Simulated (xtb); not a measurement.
# A workflow on C2H5AlO2 (SMILES CC(=O)[O][AlH2])

We compute a structure relaxation (singlet C2H5AlO2, GFN-FF), then a structure relaxation (singlet C2H5AlO2, GFN-FF), then a reaction path (singlet C2H5AlO2, GFN-FF) of C2H5AlO2. 

Program for the calculation: xtb 6.7.1.

2 further runs of the same task are left out: 1 that didn't finish, 1 set aside as unsound or not needed.

### 1 The structure to begin with

The species is C2H5AlO2 (10 atoms), meant as a singlet with charge 0. SMILES: `CC(=O)[O][AlH2]`. Geometry: a GFN2-xTB relaxation, a rough one for these elements and not checked as a minimum. This is one conformer, not always the lowest. The run starts from this shape.

Bond lengths: C1–C2 1.504 Å, C2–O3 1.194 Å, C2–O4 1.345 Å, O4–Al5 1.663 Å, C1–H6 1.088 Å, C1–H7 1.089 Å, C1–H8 1.086 Å, Al5–H9 1.531 Å, Al5–H10 1.530 Å. Some angles: C1–C2–O3 125.3°, C1–C2–O4 112.8°, O3–C2–O4 121.9°, C2–O4–Al5 177.2°, C2–C1–H6 109.6°, C2–C1–H7 108.7°, C2–C1–H8 110.0°, O4–Al5–H9 115.2°, O4–Al5–H10 121.7°, H6–C1–H7 108.1°.

### 2 A geometry optimisation at GFN-FF (run 1)

Contents of struc.xyz:

```xyz
10

C     -0.46691    -1.54242     0.39540
C     -0.00341    -0.67823    -0.74538
O      0.19494    -1.05630    -1.86079
O      0.18914     0.60359    -0.38461
Al     0.50457     2.18074     0.03688
H     -1.35318    -1.10347     0.84998
H      0.31771    -1.57664     1.14950
H     -0.68138    -2.54535     0.03789
H      0.74741     2.42101     1.52879
H      0.55110     3.29707    -1.00766
```

Run with:

```sh
xtb struc.xyz --opt tight --gff --parallel 1 > out.txt
```

The program printed:

```text
* xtb version 6.7.1
[...]
   *** GEOMETRY OPTIMIZATION CONVERGED AFTER 44 ITERATIONS ***
[...]
         ::                     SUMMARY                     ::
         :::::::::::::::::::::::::::::::::::::::::::::::::::::
         :: total energy              -1.385656307438 Eh    ::
         :: gradient norm              0.000365111806 Eh/a0 ::
         ::.................................................::
         :: bond energy               -1.335348607387 Eh    ::
         :: angle energy               0.003885858085 Eh    ::
         :: torsion energy             0.001486478615 Eh    ::
         :: repulsion energy           0.080918429410 Eh    ::
         :: electrostat energy        -0.131596175022 Eh    ::
         :: dispersion energy         -0.003779759033 Eh    ::
         :: HB energy                  0.000000000000 Eh    ::
         :: XB energy                  0.000000000000 Eh    ::
         :: bonded atm energy         -0.001222532106 Eh    ::
         :: external energy            0.000000000000 Eh    ::
         :: add. restraining           0.000000000000 Eh    ::
         :: total charge              -0.000000000000 e     ::
[...]
molecular dipole:
                 x           y           z       tot (Debye)
 q only:        0.021       0.286       0.602       1.694
           -------------------------------------------------
          |                Geometry Summary                 |
[...]
          | TOTAL ENERGY               -1.385656307438 Eh   |
          | GRADIENT NORM               0.000365111806 Eh/α |
           -------------------------------------------------
########################################################################
[WARNING] Runtime exception occurred
-1- gfnff_setup: Could not read topology file.
########################################################################
[...]
```

Standard error:

```text
normal termination of xtb
```

It also wrote xtbopt.xyz:

```text
10
 energy: -1.385656307438 gnorm: 0.000365111806 xtb: 6.7.1
C           -0.34263774177180       -1.69606654131161        0.31110254943170
C           -0.09867945052742       -0.31349991227792       -0.21780653803415
O           -0.05612581215264       -0.13892617501359       -1.44167063707471
O            0.05103047203760        0.63276472432338        0.67659535029950
Al           0.22583951170103        2.23529621872770        0.01779372289662
H           -1.27759327188618       -1.73158378909191        0.86756636478823
H            0.46516307173936       -1.99754553866401        0.97566493162353
H           -0.40064603022018       -2.40754791756062       -0.51098111736698
H            0.98993993613247        3.33809210133646        0.88983507339620
H            0.44369931494066        2.07901682952764       -1.56809969996423
```

Wall time 0.038 s (1 thread of Intel Xeon Platinum 8259CL at 2.50GHz (Skylake/Cascade Lake), shared host).

Step by step:

```csv
step,energy from the first frame kept (eV)
0,0.0000
2,-0.2141
4,-0.2385
6,-0.2432
8,-0.2497
10,-0.2586
12,-0.2655
14,-0.2810
16,-0.2987
18,-0.2963
20,-0.3437
22,-0.3548
24,-0.3570
26,-0.3582
28,-0.3593
30,-0.3596
32,-0.3600
34,-0.3607
36,-0.3611
38,-0.3613
40,-0.3616
42,-0.3617
43,-0.3617
```

After the run. Bond lengths: C1–C2 1.500 Å, C2–O3 1.237 Å, C2–O4 1.311 Å, O4–Al5 1.741 Å, C1–H6 1.089 Å, C1–H7 1.089 Å, C1–H8 1.089 Å, Al5–H9 1.600 Å, Al5–H10 1.608 Å. Some angles: C1–C2–O3 119.0°, C1–C2–O4 116.3°, O3–C2–O4 124.7°, C2–O4–Al5 114.7°, C2–C1–H6 110.5°, C2–C1–H7 110.5°, C2–C1–H8 110.2°, O4–Al5–H9 118.4°, O4–Al5–H10 107.3°, H6–C1–H7 108.4°.

### 3 Rotamer: a geometry optimisation at GFN-FF (run 2)

Contents of .CHRG:

```
0
```

Contents of .UHF:

```
0
```

Contents of input.xyz:

```xyz
10

C     -0.46691000    -1.54242000     0.39540000
C     -0.00341000    -0.67823000    -0.74538000
O      0.19494000    -1.05630000    -1.86079000
O      0.18914000     0.60359000    -0.38461000
Al     0.50457000     2.18074000     0.03688000
H      0.32167000    -1.61621000     1.14205000
H     -0.66818000    -2.54320000     0.01672000
H     -1.36771000    -1.12450000     0.83539000
H      0.74741000     2.42101000     1.52879000
H      0.55110000     3.29707000    -1.00766000
```

Run with:

```sh
xtb input.xyz --gff --opt tight > input.out
```

The program printed:

```text
* xtb version 6.7.1
[...]
   *** GEOMETRY OPTIMIZATION CONVERGED AFTER 44 ITERATIONS ***
[...]
         ::                     SUMMARY                     ::
         :::::::::::::::::::::::::::::::::::::::::::::::::::::
         :: total energy              -1.385657619903 Eh    ::
         :: gradient norm              0.000432061337 Eh/a0 ::
         ::.................................................::
         :: bond energy               -1.335353355727 Eh    ::
         :: angle energy               0.003887561235 Eh    ::
         :: torsion energy             0.001485514939 Eh    ::
         :: repulsion energy           0.080909184441 Eh    ::
         :: electrostat energy        -0.131579358375 Eh    ::
         :: dispersion energy         -0.003779645649 Eh    ::
         :: HB energy                  0.000000000000 Eh    ::
         :: XB energy                  0.000000000000 Eh    ::
         :: bonded atm energy         -0.001227520767 Eh    ::
         :: external energy            0.000000000000 Eh    ::
         :: add. restraining           0.000000000000 Eh    ::
         :: total charge              -0.000000000000 e     ::
[...]
molecular dipole:
                 x           y           z       tot (Debye)
 q only:        0.021       0.284       0.601       1.691
           -------------------------------------------------
          |                Geometry Summary                 |
[...]
          | TOTAL ENERGY               -1.385657619903 Eh   |
          | GRADIENT NORM               0.000432061337 Eh/α |
           -------------------------------------------------
########################################################################
[WARNING] Runtime exception occurred
-1- gfnff_setup: Could not read topology file.
########################################################################
[...]
```

Standard error:

```text
normal termination of xtb
```

It also wrote xtbopt.xyz:

```text
10
 energy: -1.385657619903 gnorm: 0.000432061337 xtb: 6.7.1
C           -0.34247510077549       -1.70245422023111        0.30388826934442
C           -0.09795484321557       -0.31880681788667       -0.22209933089557
O           -0.05184548447695       -0.14223070544552       -1.44562798875301
O            0.04785913022522        0.62628574283795        0.67442357166195
Al           0.22776209787119        2.22837613468916        0.01606173892065
H            0.46187745897325       -2.00301751324514        0.97302549013559
H           -0.39344087180939       -2.41304956102247       -0.51943560619140
H           -1.28125432417496       -1.74124895467923        0.85362748751754
H            0.98938264609376        3.32834311734929        0.89383315725513
H            0.44270929128488        2.07935277764312       -1.57090678899482
```

It took 0.038 s on 1 thread of Intel Xeon Platinum 8259CL at 2.50GHz (Skylake/Cascade Lake), shared host.

Step by step:

```csv
step,energy from the first frame kept (eV)
0,0.0000
2,-0.2157
4,-0.2389
6,-0.2434
8,-0.2497
10,-0.2583
12,-0.2652
14,-0.2814
16,-0.3033
18,-0.2767
20,-0.3439
22,-0.3542
24,-0.3566
26,-0.3578
28,-0.3589
30,-0.3592
32,-0.3598
34,-0.3604
36,-0.3607
38,-0.3610
40,-0.3611
42,-0.3612
43,-0.3612
```

After the run. Bond lengths: C1–C2 1.500 Å, C2–O3 1.237 Å, C2–O4 1.311 Å, O4–Al5 1.741 Å, C1–H6 1.089 Å, C1–H7 1.089 Å, C1–H8 1.089 Å, Al5–H9 1.600 Å, Al5–H10 1.608 Å. Some angles: C1–C2–O3 119.0°, C1–C2–O4 116.3°, O3–C2–O4 124.7°, C2–O4–Al5 114.6°, C2–C1–H6 110.5°, C2–C1–H7 110.1°, C2–C1–H8 110.5°, O4–Al5–H9 118.3°, O4–Al5–H10 107.6°, H6–C1–H7 108.6°.

### 4 A reaction path at GFN-FF (path alp 1.2, path anopt 3, path kpull -0.005, path kpush 0.003) (run 3)

Contents of end.xyz:

```xyz
10

C     -0.342475    -1.702454     0.303888
C     -0.097955    -0.318807    -0.222099
O     -0.051845    -0.142231    -1.445628
O      0.047859     0.626286     0.674424
Al     0.227762     2.228376     0.016062
H      0.461877    -2.003018     0.973025
H     -0.393441    -2.413050    -0.519436
H     -1.281254    -1.741249     0.853627
H      0.989383     3.328343     0.893833
H      0.442709     2.079353    -1.570907
```

Contents of input.inp:

```
$chrg 0
$spin 0
$path
   nrun=1
   npoint=15
   anopt=3
   kpush=0.003
   kpull=-0.005
   ppull=0.05
   alp=1.2
$end
```

Contents of input.xyz:

```xyz
10
start
C     -0.34263800    -1.69606700     0.31110300
C     -0.09867900    -0.31350000    -0.21780700
O     -0.05612600    -0.13892600    -1.44167100
O      0.05103000     0.63276500     0.67659500
Al     0.22584000     2.23529600     0.01779400
H     -1.27759300    -1.73158400     0.86756600
H      0.46516300    -1.99754600     0.97566500
H     -0.40064600    -2.40754800    -0.51098100
H      0.98994000     3.33809200     0.88983500
H      0.44369900     2.07901700    -1.56810000
```

Run with:

```sh
xtb -I input.inp --path end.xyz --gff -- input.xyz | tee xtb.out
```

The program printed:

```text
* xtb version 6.7.1
[...]
         ::                     SUMMARY                     ::
         :::::::::::::::::::::::::::::::::::::::::::::::::::::
         :: total energy              -1.388623840278 Eh    ::
         :: gradient norm              0.004075883269 Eh/a0 ::
         ::.................................................::
         :: bond energy               -1.335348606537 Eh    ::
         :: angle energy               0.000640901341 Eh    ::
         :: torsion energy             0.001763895021 Eh    ::
         :: repulsion energy           0.080918443042 Eh    ::
         :: electrostat energy        -0.131596181719 Eh    ::
         :: dispersion energy         -0.003779758893 Eh    ::
         :: HB energy                  0.000000000000 Eh    ::
         :: XB energy                  0.000000000000 Eh    ::
         :: bonded atm energy         -0.001222532532 Eh    ::
         :: external energy            0.000000000000 Eh    ::
         :: add. restraining           0.000000000000 Eh    ::
         :: total charge              -0.000000000000 e     ::
[...]
molecular dipole:
                 x           y           z       tot (Debye)
 q only:        0.021       0.286       0.602       1.694
           -------------------------------------------------
          | TOTAL ENERGY               -1.388623840278 Eh   |
          | GRADIENT NORM               0.004075883269 Eh/α |
           -------------------------------------------------
           -------------------------------------------------
[...]
[WARNING] Runtime exception occurred
-1- gfnff_setup: Could not read topology file.
########################################################################
[...]
```

Standard error:

```text
normal termination of xtb
```

Wall time 0.066 s (1 thread of Intel Xeon Platinum 8259CL at 2.50GHz (Skylake/Cascade Lake), shared host).

### 5 Results

| quantity | value |
| --- | --- |
| run 1, GFN-FF: steric energy (arbitrary zero) | -1.38566 Eh |
| run 1, GFN-FF: dipole moment (from atomic charges) | 1.69 D |
| run 1, GFN-FF: dispersion energy | -9.92 kJ/mol |
| rotamer: steric energy (arbitrary zero) | -1.38566 Eh |
| rotamer: dipole moment (from atomic charges) | 1.69 D |
| rotamer: dispersion energy | -9.92 kJ/mol |

The optimisation (run 1, GFN-FF) took 44 steps and changed the energy by -0.362 eV. The optimisation (rotamer) took 44 steps and changed the energy by -0.361 eV.
